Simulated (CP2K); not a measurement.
# CH7BNSi (SMILES NBC[SiH2]) at GFN1-xTB

What is the energy change on altering one bond length of CH7BNSi at GFN1-xTB? 

The results are computed with CP2K 2026.2.

4 further runs of the same task are left out: 2 that didn't finish, 2 set aside as unsound or not needed.

### Step 1. Starting point

CH7BNSi: 11 atoms, total charge 0, spin state doublet. As SMILES, `NBC[SiH2]`. Geometry: relaxed at GFN2-xTB. This is one conformer, not always the lowest.

Bond lengths: N1–B2 1.385 Å, B2–C3 1.574 Å, C3–Si4 1.901 Å, N1–H5 1.006 Å, N1–H6 1.007 Å, B2–H7 1.175 Å, C3–H8 1.094 Å, C3–H9 1.090 Å, Si4–H10 1.463 Å, Si4–H11 1.462 Å. Some angles: N1–B2–C3 119.9°, B2–C3–Si4 110.6°, N1–B2–H7 118.3°, C3–B2–H7 121.8°, B2–N1–H5 124.1°, B2–N1–H6 123.4°, B2–C3–H8 112.0°, B2–C3–H9 111.9°, Si4–C3–H8 107.4°, Si4–C3–H9 107.8°.

### Step 2. Energy and gradient at GFN1-xTB

File molecule.xyz:

```xyz
11

N     -0.999270     1.484580     0.455700
B     -0.082010     1.003120    -0.462990
C      0.898710    -0.158840    -0.055920
Si     0.132960    -1.851400    -0.457320
H     -1.672360     2.205080     0.256050
H     -1.066650     1.145410     1.401200
H     -0.090700     1.455150    -1.547050
H      1.126140    -0.147960     1.014250
H      1.851150    -0.090290    -0.581670
H      1.056210    -2.960730    -0.217950
H     -1.154170    -2.084120     0.195690
```

File qs.inp:

```
&GLOBAL
  PROJECT qs
  RUN_TYPE ENERGY_FORCE
  PRINT_LEVEL MEDIUM
&END
&FORCE_EVAL
  METHOD QUICKSTEP
  &DFT
    MULTIPLICITY 2
    LSD T
    &QS
      METHOD XTB
      EPS_DEFAULT 1.0E-10
      &XTB
        GFN_TYPE TBLITE
        &TBLITE
          METHOD GFN1
        &END
        CHECK_ATOMIC_CHARGES F
      &END
    &END
    &POISSON
      PERIODIC NONE
      POISSON_SOLVER ANALYTIC
    &END
    # self-consistent field
    &SCF
      SCF_GUESS ATOMIC
      EPS_SCF 1.0E-06
      MAX_SCF 150
      ADDED_MOS 8
      &DIAGONALIZATION
        ALGORITHM STANDARD
      &END
      &MIXING
        METHOD DIRECT_P_MIXING
        ALPHA 0.4
      &END
      &SMEAR ON
        METHOD FERMI_DIRAC
        ELECTRONIC_TEMPERATURE [K] 300
      &END
    &END
    # extra output
    &PRINT
      &MOMENTS
        PERIODIC F
        REFERENCE COM
        MAX_MOMENT 1
      &END
      &MO ON
        ENERGIES T
        OCCUPATION_NUMBERS T
        NDIGITS 6
        &EACH
          QS_SCF 0
        &END
        ADD_LAST NUMERIC
      &END
      &HIRSHFELD OFF
      &END
    &END
  &END
  &SUBSYS
    &CELL
      ABC 15.5 17.2 14.9
      PERIODIC NONE
    &END
    &TOPOLOGY
      COORD_FILE_NAME molecule.xyz
      COORD_FILE_FORMAT XYZ
      &CENTER_COORDINATES
      &END
    &END
  &END
  # extra output
  &PRINT
    &FORCES ON
    &END
  &END
&END
```

On the command line:

```sh
$ OMP_NUM_THREADS=1 cp2k.psmp -i qs.inp -o qs.out
```

The log of the run:

```text
CP2K| version string:                                       CP2K version 2026.2
[...]
 GLOBAL| Method name                                                        CP2K
[...]
 GLOBAL| Run type                                                   ENERGY_FORCE
[...]
                             - Atoms:                                         11
[...]
                             - Spherical basis functions:                     35
[...]
 Number of electrons:                                                         12
[...]
  *** SCF run converged in    13 steps ***
[...]
  Fermi energy:                                                -0.30592798421157
[...]
 TB_DIPOLE| Moment [Debye]         -0.63983218       1.19907063       0.75167092
 TB_DIPOLE| Derivative [a.u.]       0.00000000       0.00000000       0.00000000
[...]
 ENERGY| Total FORCE_EVAL ( QS ) energy [hartree]            -12.296824662208479
 FORCES| Atomic forces [hartree/bohr]
 FORCES|   Atom     x               y               z               |f|
 FORCES|      1 -8.69660315E-03  3.21545325E-03  9.24274292E-03   1.30919190E-02
 FORCES|      2  4.94535801E-03 -1.67072991E-03 -2.14808148E-04   5.22437047E-03
 FORCES|      3 -2.28426617E-03 -3.46077655E-03  5.73596112E-03   7.07785958E-03
 FORCES|      4 -4.83690920E-03 -5.09933690E-03 -2.08228588E-02   2.19770420E-02
 FORCES|      5  2.37796322E-03 -1.19384826E-03 -1.43545876E-03   3.02333005E-03
 FORCES|      6  1.02422897E-03 -2.43864761E-04 -1.53221512E-03   1.85908530E-03
 FORCES|      7  4.52127662E-04  2.64056590E-03 -6.41155584E-03   6.94874492E-03
 FORCES|      8  1.47412619E-03  3.25116052E-03  4.49642607E-03   5.74116192E-03
 FORCES|      9  3.16107836E-03  2.06952804E-03 -2.65682699E-03   4.61888432E-03
 FORCES|     10 -1.24551097E-03  8.99024305E-04  7.16382378E-03   7.32665773E-03
 FORCES|     11  3.62840710E-03 -4.07175633E-04  6.43476978E-03   7.39847229E-03
 FORCES| Sum    -1.01047642E-16 -1.70111321E-16 -1.68268177E-16
 FORCES| Total atomic force                                       2.59735764E-16
[...]
```

Run time: 0.24 s. Hardware: 1 thread of Arm Neoverse V2, shared host.

### Step 3. The distorted shape at the same level

File molecule.xyz:

```xyz
11

N     -0.985794     1.552414     0.266601
B     -0.068534     1.070954    -0.652089
C      0.912186    -0.091006    -0.245019
Si     0.146436    -1.783566    -0.646419
H     -1.658884     2.272914     0.066951
H     -1.066650     1.145410     1.401200
H     -0.077224     1.522984    -1.736149
H      1.139616    -0.080126     0.825151
H      1.864626    -0.022456    -0.770769
H      1.069686    -2.892896    -0.407049
H     -1.140694    -2.016286     0.006591
```

File calc.inp:

```
&GLOBAL
   PROJECT calc
   RUN_TYPE ENERGY_FORCE
   PRINT_LEVEL MEDIUM
&END GLOBAL

&FORCE_EVAL
   METHOD QUICKSTEP
   &DFT
      MULTIPLICITY 2
      UKS T
      &QS
         METHOD XTB
         EPS_DEFAULT 1.0E-10
         &XTB
            GFN_TYPE TBLITE
            &TBLITE
               METHOD GFN1
            &END TBLITE
            CHECK_ATOMIC_CHARGES F
         &END XTB
      &END QS
      &POISSON
         PERIODIC NONE
         POISSON_SOLVER ANALYTIC
      &END POISSON
      &SCF
         SCF_GUESS ATOMIC
         EPS_SCF 1.0E-06
         MAX_SCF 150
         ADDED_MOS 8
         &DIAGONALIZATION
            ALGORITHM STANDARD
         &END DIAGONALIZATION
         &MIXING
            METHOD DIRECT_P_MIXING
            ALPHA 0.4
         &END MIXING
         &SMEAR ON
            METHOD FERMI_DIRAC
            ELECTRONIC_TEMPERATURE [K] 300
         &END SMEAR
      &END SCF
      &PRINT
         &MOMENTS
            PERIODIC F
            REFERENCE COM
            MAX_MOMENT 1
         &END MOMENTS
         &MO ON
            ENERGIES T
            OCCUPATION_NUMBERS T
            NDIGITS 6
            &EACH
               QS_SCF 0
            &END EACH
            ADD_LAST NUMERIC
         &END MO
         &HIRSHFELD OFF
         &END HIRSHFELD
      &END PRINT
   &END DFT
   &SUBSYS
      &CELL
         ABC 15.5 17.2 15.1
         PERIODIC NONE
      &END CELL
      &TOPOLOGY
         COORD_FILE_NAME molecule.xyz
         COORD_FILE_FORMAT XYZ
         &CENTER_COORDINATES
         &END CENTER_COORDINATES
      &END TOPOLOGY
   &END SUBSYS
   &PRINT
      &FORCES ON
      &END FORCES
   &END PRINT
&END FORCE_EVAL
```

On the command line:

```sh
$ OMP_NUM_THREADS=1 cp2k.psmp -i calc.inp > calc.out 2>&1
```

The log of the run:

```text
CP2K| version string:                                       CP2K version 2026.2
[...]
 GLOBAL| Method name                                                        CP2K
[...]
 GLOBAL| Run type                                                   ENERGY_FORCE
[...]
                             - Atoms:                                         11
[...]
                             - Spherical basis functions:                     35
[...]
 Number of electrons:                                                         12
[...]
  *** SCF run converged in    13 steps ***
[...]
  Fermi energy:                                                -0.30569712746540
[...]
 TB_DIPOLE| Moment [Debye]         -0.63693345       1.20470974       0.75102083
 TB_DIPOLE| Derivative [a.u.]       0.00000000       0.00000000       0.00000000
[...]
 ENERGY| Total FORCE_EVAL ( QS ) energy [hartree]            -12.275198543878323
 FORCES| Atomic forces [hartree/bohr]
 FORCES|   Atom     x               y               z               |f|
 FORCES|      1 -1.13535968E-02 -2.64458102E-02  8.46642339E-02   8.94221312E-02
 FORCES|      2  4.57301347E-03 -3.26372325E-03  4.54401086E-03   7.22581319E-03
 FORCES|      3 -1.94702264E-03 -3.57818853E-03  5.08542337E-03   6.51581623E-03
 FORCES|      4 -4.87314678E-03 -5.05420743E-03 -2.07400378E-02   2.18961581E-02
 FORCES|      5  1.04198208E-03 -1.74560565E-03  2.85545834E-03   3.50521156E-03
 FORCES|      6  5.96144606E-03  3.10382465E-02 -8.60873127E-02   9.17057086E-02
 FORCES|      7 -4.07903572E-04  3.19245838E-03 -5.74339737E-03   6.58367596E-03
 FORCES|      8  1.34826469E-03  3.41067523E-03  4.48074891E-03   5.79030517E-03
 FORCES|      9  3.27369851E-03  1.97506167E-03 -2.64920238E-03   4.65147759E-03
 FORCES|     10 -1.25845334E-03  8.90455686E-04  7.17067335E-03   7.33451923E-03
 FORCES|     11  3.64171831E-03 -4.19362423E-04  6.41940148E-03   7.39234012E-03
 FORCES| Sum     3.77302356E-17  2.27790876E-16 -3.07913417E-16
 FORCES| Total atomic force                                       3.84867414E-16
[...]
```

It took 0.24 s on 1 thread of Arm Neoverse V2, shared host.

### Step 4. Summary of results

At GFN1-xTB:

```
                                                         quantity         value
                                        first shape: total energy  -12.29682 Eh
           first shape: dipole moment (from atomic charges alone)        1.55 D
                  first shape: HOMO energy (highest over α and β)      -8.65 eV
                   first shape: LUMO energy (lowest over α and β)      -8.00 eV
                            first shape: largest force on an atom    1.130 eV/Å
                                    distorted shape: total energy  -12.27520 Eh
       distorted shape: dipole moment (from atomic charges alone)        1.56 D
              distorted shape: HOMO energy (highest over α and β)      -8.64 eV
               distorted shape: LUMO energy (lowest over α and β)      -8.00 eV
                        distorted shape: largest force on an atom    4.716 eV/Å
energy change with the N1–H6 bond stretched from 1.007 to 1.208 Å      0.588 eV
```

What this shows: With the N1–H6 bond stretched from 1.007 to 1.208 Å the energy rises by 0.59 eV (56.8 kJ/mol). The first shape isn't relaxed at this level, so the change isn't measured from a minimum. The largest force (first shape) is 1.13 eV/Å: the shape isn't a stationary point for this species at this level. The dipole (first shape) comes from point charges on the atoms alone, without atomic dipoles, so it is partial. The dipole (distorted shape) comes from point charges on the atoms alone, without atomic dipoles, so it is partial.
